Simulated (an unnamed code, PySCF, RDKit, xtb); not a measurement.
# Solving C3H8AlGa, step by step, part 2 of 3

Task: start from the formula C3H8AlGa, draw up candidate structures, narrow them down in stages, and characterise the one that lies lowest at 298.15 K.

xtb, the unnamed code and PySCF; isolated molecules. Earlier steps stand in the parts before.

## (6) Ranking at r2SCAN-D4/def2-SVP

```
label     spin  r2SCAN-D4/def2-SVP (kcal/mol)  r2SCAN-D4/def2-SVP, relaxed (kcal/mol)     time                                              note
c862a  singlet                            0.5                                     0.0  2.6 min                             same minimum as c527b
c527b  singlet                            0.0                                     0.0  2.2 min  rearranged to [CH2][CH][Al]1([CH3])[H][Ga][H]1 ‡
c073a  singlet                            2.0                                     0.3     46 s   rearranged to [CH2][CH][CH2][AlH]1[H][Ga][H]1 ‡
c626b  singlet                            1.3                                     3.3     50 s                                                  
c764b  singlet                            5.3                                     5.0     68 s    rearranged to [CH3][CH][CH][AlH]1[H][Ga][H]1 ‡
c817b  singlet                            6.2                                     6.9  1.8 min  rearranged to [CH2][C]([CH3])[AlH]1[H][Ga][H]1 ‡
```

‡ marks the bonded skeleton alone, with all bonds drawn single: no Lewis structure was assigned that passes a check against the bond lengths.

c862a: Bond lengths: C1–C2 1.352 Å, C2–Al4 1.997 Å, C3–Al4 1.955 Å, C1–H6 1.100 Å, C1–H7 1.100 Å, C2–H8 1.104 Å, Al4–H9 1.708 Å, Al4–H10 1.711 Å, C3–H11 1.103 Å, C3–H12 1.103 Å, C3–H13 1.102 Å. Some angles: C1–C2–Al4 125.3°, C2–Al4–C3 125.9°, C1–C2–H8 114.7°, Al4–C2–H8 119.9°, C2–C1–H6 123.1°, C2–C1–H7 121.7°, C2–Al4–H9 96.2°, C2–Al4–H10 97.3°.

c527b: Bond lengths: C1–C2 1.352 Å, C2–Al4 1.997 Å, C3–Al4 1.955 Å, C1–H6 1.100 Å, C1–H7 1.100 Å, C2–H8 1.104 Å, C3–H9 1.103 Å, C3–H10 1.102 Å, C3–H11 1.103 Å, Al4–H12 1.711 Å, Al4–H13 1.708 Å. Some angles: C1–C2–Al4 125.3°, C2–Al4–C3 125.8°, C1–C2–H8 114.7°, Al4–C2–H8 119.9°, C2–C1–H6 121.7°, C2–C1–H7 123.1°, C2–Al4–H12 97.3°, C2–Al4–H13 96.2°.

c073a: Bond lengths: C1–C2 1.464 Å, C2–C3 1.373 Å, C1–Al4 2.013 Å, C1–H6 1.103 Å, C1–H7 1.099 Å, C2–H8 1.101 Å, C3–H9 1.094 Å, C3–H10 1.097 Å, Al4–H11 1.687 Å, Al4–H12 1.710 Å, Al4–H13 1.589 Å. Some angles: C1–C2–C3 127.4°, C2–C1–Al4 96.2°, C1–C2–H8 115.9°, C3–C2–H8 116.4°, C2–C1–H6 113.7°, C2–C1–H7 113.5°, Al4–C1–H6 107.6°, Al4–C1–H7 114.1°, C2–C3–H9 120.0°.

c626b: Bond lengths: C1–C2 1.556 Å, C2–C3 1.572 Å, C1–Al4 1.950 Å, C3–Al4 2.083 Å, Al4–Ga5 2.466 Å, Al4–H6 1.670 Å, Al4–H7 1.679 Å, C1–H8 1.104 Å, C1–H9 1.099 Å, C2–H10 1.105 Å, C2–H11 1.106 Å, C3–H12 1.106 Å, C3–H13 1.102 Å. Some angles: C1–C2–C3 108.9°, C2–C1–Al4 84.5°, C2–C3–Al4 79.7°, C1–Al4–C3 78.2°, C1–Al4–Ga5 145.3°, C3–Al4–Ga5 67.4°, C1–C2–H10 109.1°, C1–C2–H11 113.0°, C3–C2–H10 108.3°, C3–C2–H11 111.0°.

## (7) Are they minima? Harmonic frequencies

The lowest few in one piece go on as finalists (c817b drops out). Harmonic vibrations at r2SCAN-D4/def2-SVP test each finalist and give the zero-point energy and the thermal terms. The first, c527b:

File input.yaml:

```yaml
crystal:
  periodic: [false, false, false]
  atoms:
    - {symbol: C, position_ang: [1.342537, -1.982388, 1.533721]}
    - {symbol: C, position_ang: [0.548443, -0.916135, 1.290571]}
    - {symbol: C, position_ang: [-1.718549, -0.421332, -1.354751]}
    - {symbol: Al, position_ang: [0.039992, -0.243353, -0.519703]}
    - {symbol: Ga, position_ang: [2.512668, 0.465576, -0.131682]}
    - {symbol: H, position_ang: [1.827452, -2.539614, 0.719044]}
    - {symbol: H, position_ang: [1.547188, -2.360187, 2.545919]}
    - {symbol: H, position_ang: [0.134673, -0.433980, 2.193276]}
    - {symbol: H, position_ang: [-2.503243, 0.041594, -0.732152]}
    - {symbol: H, position_ang: [-1.759930, 0.057234, -2.346811]}
    - {symbol: H, position_ang: [-1.992993, -1.481951, -1.484979]}
    - {symbol: H, position_ang: [0.780661, 1.293930, -0.395130]}
    - {symbol: H, position_ang: [1.485567, -0.707518, -1.302060]}
basis:
  gaussian: {orbitals: def2-SVP}
hamiltonian: {xc: r2scan, dispersion: d4}
scf: {lower_state_search: off}
phonons: {}
```

Started as:

```sh
$ dft run input.yaml --threads 2 --pin off --max-ram 4350MiB --events-out events.jsonl --progress --plain --runs-dir runs
```

What it wrote (excerpt; [...] marks lines left out):

```text
Warning: RAYON_NUM_THREADS=2 ignored (pool sized by the plan → 2); use --threads N
Functional definition: r2SCAN
  name "r2SCAN"
[...]
1486 factors; their error is unknown
[...]
mean field -62201.78834187 eV, -2285.8735596773 hartree, gradient 4.2e-6 eV, S^2 0.000000; 0 other end points of the search recorded, 0 dependent functions left out
[...]
reference -62201.78835515 eV, -2285.8735601655 hartree; 35, 35 occupied and 97, 97 virtual orbitals, 1486 factors
[...]
Atom 12 at     1.485567    -0.707518    -1.302060 Å, force    -0.000174     0.000148    -0.000358 eV/Å
Dipole moment:    -0.035233    -0.088445     0.079944 e Å
Vibrations: 35.77 93.63 94.59 127.23 154.30 234.22 275.92 403.77 520.03 597.94 613.86 665.47 679.09 844.43 935.39 983.39 990.60 1003.65 1067.14 1195.56 1268.07 1408.08 1421.65 1423.54 1440.81 1569.42 1617.05 3025.95 3074.23 3086.79 3125.29 3135.03 3172.79 cm⁻¹, zero-point energy 2.497331 eV
Checks for a lower state left out: stability, starts, cluster_reference, orbital_swaps, neighbouring_geometries, increment
```

It took 4.1 min on 2 threads of Arm Neoverse V1, shared host; peak memory 0.18 GiB.

## (8) Zero-point energy and free-energy terms

At 298.15 K and 1 atm, ideal gas, rigid rotor and harmonic oscillator:

```
label                              SMILES     spin  point group  lowest mode (cm⁻¹)  zero-point (kcal/mol)  G − E (kcal/mol)
c527b  [CH2][CH][Al]1([CH3])[H][Ga][H]1 ‡  singlet           C1                  36                   57.6              35.0
c073a   [CH2][CH][CH2][AlH]1[H][Ga][H]1 ‡  singlet           C1                 135                   57.5              37.1
c626b       [Ga][AlH2]1[CH2][CH2][CH2]1 ‡  singlet           C1                  96                   59.5              39.0
c764b    [CH3][CH][CH][AlH]1[H][Ga][H]1 ‡  singlet           C1                  53                   57.1              35.6
```

Chiral structures get −RT ln 2 for their mirror image.

‡ marks the bonded skeleton alone, with all bonds drawn single: no Lewis structure was assigned that passes a check against the bond lengths.

## (9) Last filter: a higher level

Single points at CCSD(T)/def2-SVP + MP2/def2-TZVPP - MP2/def2-SVP on the refined geometries decide the order.

c527b, CCSD(T)/def2-SVP:

input.yaml, as its differences from that of step 7:

```diff
@@ -17,5 +17,7 @@
 basis:
-  gaussian: {orbitals: def2-SVP}
-hamiltonian: {xc: r2scan, dispersion: d4}
-scf: {lower_state_search: off}
-phonons: {}
+  gaussian:
+    orbitals: def2-SVP
+total_charge: 0
+correlation:
+  method: ccsd_t
+  frozen_orbitals: {Ga: 9, C: 1, Al: 5, H: 0}
```

Started as:

```sh
$ dft run input.yaml --threads 2 --pin off --max-ram 4350MiB --events-out events.jsonl --progress --plain --runs-dir runs
```

What it wrote (excerpt; [...] marks lines left out):

```text
Warning: RAYON_NUM_THREADS=2 ignored (pool sized by the plan → 2); use --threads N
Functional definition: HF
  name "HF"
[...]
1332 factors; integrals over basis functions are off by at most 1.4e-3 eV
[...]
mean field -62123.28332471 eV, -2282.9885535094 hartree, gradient 4.5e-6 eV, S^2 0.000000; 0 other end points of the search recorded, 0 dependent functions left out
17 core orbitals not correlated: weight in the atoms' cores, before any rotation towards them, 1.000 or more for the frozen orbitals, at most 0.000 for the correlated occupied ones
reference -62123.28332471 eV, -2282.9885535094 hartree; 18, 18 occupied and 97, 97 virtual orbitals, 1332 factors
second order -18.88472753 eV of doubles, -0.00000000 eV of singles
cycle   1  -19.52012459 eV  change   -6.4e-1 eV  update   1.2e-1
[...]
cycle   9  -20.32751195 eV  change    1.8e-6 eV  update   3.9e-5
perturbative correction -0.73155297 eV, -0.0268840757 hartree
Total energy: -62144.34238963 eV, -2283.7624598709 hartree
```

It took 24 s on 2 threads of Arm Neoverse V1, shared host; peak memory 0.81 GiB.

## (10) c527b at MP2/def2-TZVPP

input.yaml, as its differences from that of step 9:

```diff
@@ -17,7 +17,3 @@
 basis:
-  gaussian:
-    orbitals: def2-SVP
-total_charge: 0
-correlation:
-  method: ccsd_t
-  frozen_orbitals: {Ga: 9, C: 1, Al: 5, H: 0}
+  gaussian: {orbitals: def2-TZVPP}
+correlation: {method: mp2, frozen_orbitals: {Ga: 9, C: 1, Al: 5, H: 0}}
```

Started as:

```sh
$ dft run input.yaml --threads 2 --pin off --max-ram 4350MiB --events-out events.jsonl --progress --plain --runs-dir runs
```

What it wrote (excerpt; [...] marks lines left out):

```text
Warning: RAYON_NUM_THREADS=2 ignored (pool sized by the plan → 2); use --threads N
[... 2 set-up lines as earlier in the session ...]
[...]
1746 factors; integrals over basis functions are off by at most 1.1e-3 eV
[...]
mean field -62135.93699697 eV, -2283.4535673878 hartree, gradient 2.8e-6 eV, S^2 0.000000; 0 other end points of the search recorded, 0 dependent functions left out
17 core orbitals not correlated: weight in the atoms' cores, before any rotation towards them, 1.000 or more for the frozen orbitals, at most 0.000 for the correlated occupied ones
reference -62135.93699697 eV, -2283.4535673878 hartree; 18, 18 occupied and 260, 260 virtual orbitals, 1746 factors
second order -22.22841727 eV of doubles, -0.00000000 eV of singles
Total energy: -62158.16541424 eV, -2284.2704466555 hartree
```

It took 11 s on 2 threads of Arm Neoverse V1, shared host; peak memory 0.86 GiB.

## (11) c073a at CCSD(T)/def2-SVP

File input.yaml:

```yaml
basis:
  gaussian:
    orbitals: def2-SVP
crystal:
  periodic: [false, false, false]
  atoms:
    - {symbol: C, position_ang: [-0.876265, 2.701562, -0.231296]}
    - {symbol: C, position_ang: [-1.094495, 1.420775, -0.906076]}
    - {symbol: C, position_ang: [-1.710360, 0.304603, -0.396418]}
    - {symbol: Al, position_ang: [0.717556, 2.110334, 0.846542]}
    - {symbol: Ga, position_ang: [0.294215, -0.644720, 0.739099]}
    - {symbol: H, position_ang: [-1.677459, 2.970652, 0.477391]}
    - {symbol: H, position_ang: [-0.668626, 3.531550, -0.921312]}
    - {symbol: H, position_ang: [-0.614214, 1.308435, -1.889853]}
    - {symbol: H, position_ang: [-1.871461, -0.569680, -1.033274]}
    - {symbol: H, position_ang: [-2.309978, 0.366830, 0.520304]}
    - {symbol: H, position_ang: [0.024426, 0.952881, 1.859145]}
    - {symbol: H, position_ang: [1.354797, 0.780217, -0.018665]}
    - {symbol: H, position_ang: [1.801530, 3.100235, 1.455216]}
correlation:
  method: ccsd_t
  frozen_orbitals: {Ga: 9, C: 1, Al: 5, H: 0}
```

Started as:

```sh
$ dft run input.yaml --threads 2 --pin off --max-ram 4350MiB --events-out events.jsonl --progress --plain --runs-dir runs
```

What it wrote (excerpt; [...] marks lines left out):

```text
Warning: RAYON_NUM_THREADS=2 ignored (pool sized by the plan → 2); use --threads N
[... 2 set-up lines as earlier in the session ...]
[...]
1330 factors; integrals over basis functions are off by at most 1.2e-3 eV
[...]
mean field -62123.00808896 eV, -2282.9784387821 hartree, gradient 4.1e-6 eV, S^2 0.000000; 0 other end points of the search recorded, 0 dependent functions left out
17 core orbitals not correlated: weight in the atoms' cores, before any rotation towards them, 1.000 or more for the frozen orbitals, at most 0.000 for the correlated occupied ones
reference -62123.00808896 eV, -2282.9784387821 hartree; 18, 18 occupied and 97, 97 virtual orbitals, 1330 factors
second order -19.08530937 eV of doubles, -0.00000000 eV of singles
cycle   1  -19.62085324 eV  change   -5.4e-1 eV  update   1.2e-1
[...]
cycle  10  -20.43535894 eV  change    3.6e-5 eV  update   2.6e-5
perturbative correction -0.77027904 eV, -0.0283072325 hartree
Total energy: -62144.21372694 eV, -2283.7577316042 hartree
```

Wall time 25 s (2 threads of Arm Neoverse V1, shared host); peak memory 0.82 GiB.

## (12) Putting it together

Energies in kcal/mol from c527b; G adds the thermal terms to the CCSD(T)/def2-SVP + MP2/def2-TZVPP - MP2/def2-SVP energy.

```
label                              SMILES     spin  r2SCAN-D4/def2-SVP, relaxed  HF/def2-SVP  MP2/def2-SVP  CCSD(T)/def2-SVP + MP2/def2-TZVPP - MP2/def2-SVP     G  share at equilibrium     T1
c527b  [CH2][CH][Al]1([CH3])[H][Ga][H]1 ‡  singlet                          0.0          0.0           0.0                                               0.0   0.0               100.0 %  0.012
c073a   [CH2][CH][CH2][AlH]1[H][Ga][H]1 ‡  singlet                          0.3          6.3           1.7                                               4.2   6.3               < 0.1 %  0.013
c764b    [CH3][CH][CH][AlH]1[H][Ga][H]1 ‡  singlet                          5.0          7.3           5.5                                               7.6   8.2               < 0.1 %  0.013
c626b       [Ga][AlH2]1[CH2][CH2][CH2]1 ‡  singlet                          3.3         15.2           5.4                                               7.7  11.7               < 0.1 %  0.012
```

‡ marks the bonded skeleton alone, with all bonds drawn single: no Lewis structure was assigned that passes a check against the bond lengths.

Lowest found: c527b, `[CH2][CH][Al]1([CH3])[H][Ga][H]1` ‡, a singlet of point group C1. Bond lengths: C1–C2 1.352 Å, C2–Al4 1.997 Å, C3–Al4 1.955 Å, C1–H6 1.100 Å, C1–H7 1.100 Å, C2–H8 1.104 Å, C3–H9 1.103 Å, C3–H10 1.102 Å, C3–H11 1.103 Å, Al4–H12 1.711 Å, Al4–H13 1.708 Å. Some angles: C1–C2–Al4 125.3°, C2–Al4–C3 125.8°, C1–C2–H8 114.7°, Al4–C2–H8 119.9°, C2–C1–H6 121.7°, C2–C1–H7 123.1°, C2–Al4–H12 97.3°, C2–Al4–H13 96.2°.

```xyz
13

C     1.3425   -1.9824    1.5337
C     0.5484   -0.9161    1.2906
C    -1.7185   -0.4213   -1.3548
Al    0.0400   -0.2434   -0.5197
Ga    2.5127    0.4656   -0.1317
H     1.8275   -2.5396    0.7190
H     1.5472   -2.3602    2.5459
H     0.1347   -0.4340    2.1933
H    -2.5032    0.0416   -0.7322
H    -1.7599    0.0572   -2.3468
H    -1.9930   -1.4820   -1.4850
H     0.7807    1.2939   -0.3951
H     1.4856   -0.7075   -1.3021
```

‡ marks the bonded skeleton alone, with all bonds drawn single: no Lewis structure was assigned that passes a check against the bond lengths.

## (13) Density, orbitals and dipole (PBE0/def2-SVPD)

File input.yaml:

```yaml
crystal:
  periodic: [false, false, false]
  atoms:
    - {symbol: C, position_ang: [1.342537, -1.982388, 1.533721]}
    - {symbol: C, position_ang: [0.548443, -0.916135, 1.290571]}
    - {symbol: C, position_ang: [-1.718549, -0.421332, -1.354751]}
    - {symbol: Al, position_ang: [0.039992, -0.243353, -0.519703]}
    - {symbol: Ga, position_ang: [2.512668, 0.465576, -0.131682]}
    - {symbol: H, position_ang: [1.827452, -2.539614, 0.719044]}
    - {symbol: H, position_ang: [1.547188, -2.360187, 2.545919]}
    - {symbol: H, position_ang: [0.134673, -0.433980, 2.193276]}
    - {symbol: H, position_ang: [-2.503243, 0.041594, -0.732152]}
    - {symbol: H, position_ang: [-1.759930, 0.057234, -2.346811]}
    - {symbol: H, position_ang: [-1.992993, -1.481951, -1.484979]}
    - {symbol: H, position_ang: [0.780661, 1.293930, -0.395130]}
    - {symbol: H, position_ang: [1.485567, -0.707518, -1.302060]}
basis:
  gaussian:
    orbitals: def2-SVPD
hamiltonian:
  xc: {name: PBE0}
output:
  forces: true
  orbitals: {seedname: orbitals}
```

Started as:

```sh
$ dft run input.yaml --threads 2 --pin off --max-ram 4350MiB --events-out events.jsonl --progress --plain --runs-dir runs
```

What it wrote (excerpt; [...] marks lines left out):

```text
Warning: RAYON_NUM_THREADS=2 ignored (pool sized by the plan → 2); use --threads N
Functional definition: PBE0
  name "PBE0"
[...]
1812 factors; integrals over basis functions are off by at most 1.2e-3 eV
[...]
mean field -62190.99434110 eV, -2285.4768874654 hartree, gradient 2.7e-5 eV, S^2 0.000000; 0 other end points of the search recorded, 0 dependent functions left out
[...]
Atom 8 at    -2.503243     0.041594    -0.732152 Å, force     0.037836    -0.021575    -0.028605 eV/Å
Atom 9 at    -1.759930     0.057234    -2.346811 Å, force     0.005353    -0.022039     0.049325 eV/Å
Atom 10 at    -1.992993    -1.481951    -1.484979 Å, force     0.012734     0.049961     0.006936 eV/Å
Atom 11 at     0.780661     1.293930    -0.395130 Å, force    -0.042671     0.032388     0.001051 eV/Å
Atom 12 at     1.485567    -0.707518    -1.302060 Å, force    -0.016011    -0.039829    -0.035552 eV/Å
Dipole moment:     0.015752    -0.062772     0.078819 e Å
```

Run time: 8.7 s. Hardware: 2 threads of Arm Neoverse V1, shared host; peak memory 0.6 GiB.

(Continued in part 3 of 3.)
